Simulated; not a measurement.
## C₂H₅FOSi, SMILES FC[SiH]1CO1: a rigid torsion scan, step by step

Program: the DFT code, driven from Python.

Notebook, run cell by cell (the value of a cell's last expression is shown):

```python
import dft as az
from ase import Atoms

atoms = Atoms(['F', 'C', 'Si', 'C', 'O', 'H', 'H', 'H', 'H', 'H'], positions=[
    (-1.7815, -1.1476, -1.1274),
    (-0.7377, -1.297, -0.3499),
    (0.3584, 0.1245, -0.5172),
    (0.5459, 1.3989, 0.8331),
    (1.4402, 0.3365, 0.7362),
    (-0.2687, -2.2164, -0.6656),
    (-1.0702, -1.4296, 0.6774),
    (1.1036, 0.4486, -1.7979),
    (0.773, 2.4009, 0.5824),
    (-0.2799, 1.3299, 1.6319),
])
```

```python
# relax first, so that the scan starts from a minimum
first = (
    az.Crystal.molecule_from_ase(atoms).calculation()
    .basis(gaussian='cc-pVDZ')
    .functional('hf')
    .scf(lower_state_search='light')
    .relax(force_tolerance=0.02, max_steps=80)
)
atoms.positions = first.run(threads=1).report['positions_ang']
```

    

```python
start = atoms.get_dihedral(3, 2, 1, 0)
energies = {}
for turn in range(0, 360, 40):
    turned = atoms.copy()
    turned.set_dihedral(3, 2, 1, 0, start + turn, indices=[0, 1, 5, 6])
    model = (
        az.Crystal.molecule_from_ase(turned).calculation()
        .basis(gaussian='cc-pVDZ')
        .functional('hf')
        .scf(lower_state_search='light')
    )
    energies[round((start + turn) % 360)] = model.run(threads=1).report['free_energy_ev']
floor = min(energies.values())
print('dihedral C3-Si2-C1-F0 (deg)   E - E(min) (kJ/mol)')
for angle, e in sorted(energies.items()):
    print(f'{angle:8d} {96.485332 * (e - floor):14.3f}  ' + '#' * int(30 * (e - floor) / max(max(energies.values()) - floor, 1e-9)))
```

    dihedral C3-Si2-C1-F0 (deg)   E - E(min) (kJ/mol)
          37          8.870  ################
          77          5.332  ##########
         117          0.000
         157          2.921  #####
         197          2.774  #####
         237          6.904  #############
         277         15.772  ##############################
         317          9.926  ##################
         357          3.696  #######

Notes:
- The settings weren't tested for convergence.
- The scan is rigid and the energies are electronic, in a modest basis. With rigid groups the curve can differ much from the relaxed path, the start wasn't checked as a minimum of this torsion, and equivalent turns needn't return to the same energy.
- Wall time of the script: 27 s on 1 thread of Intel(R) Xeon(R) 6975P-C (Granite Rapids), on a shared host, peak memory 0.27 GiB.

(Lines on the test bed's own set-up are left out of the output.)
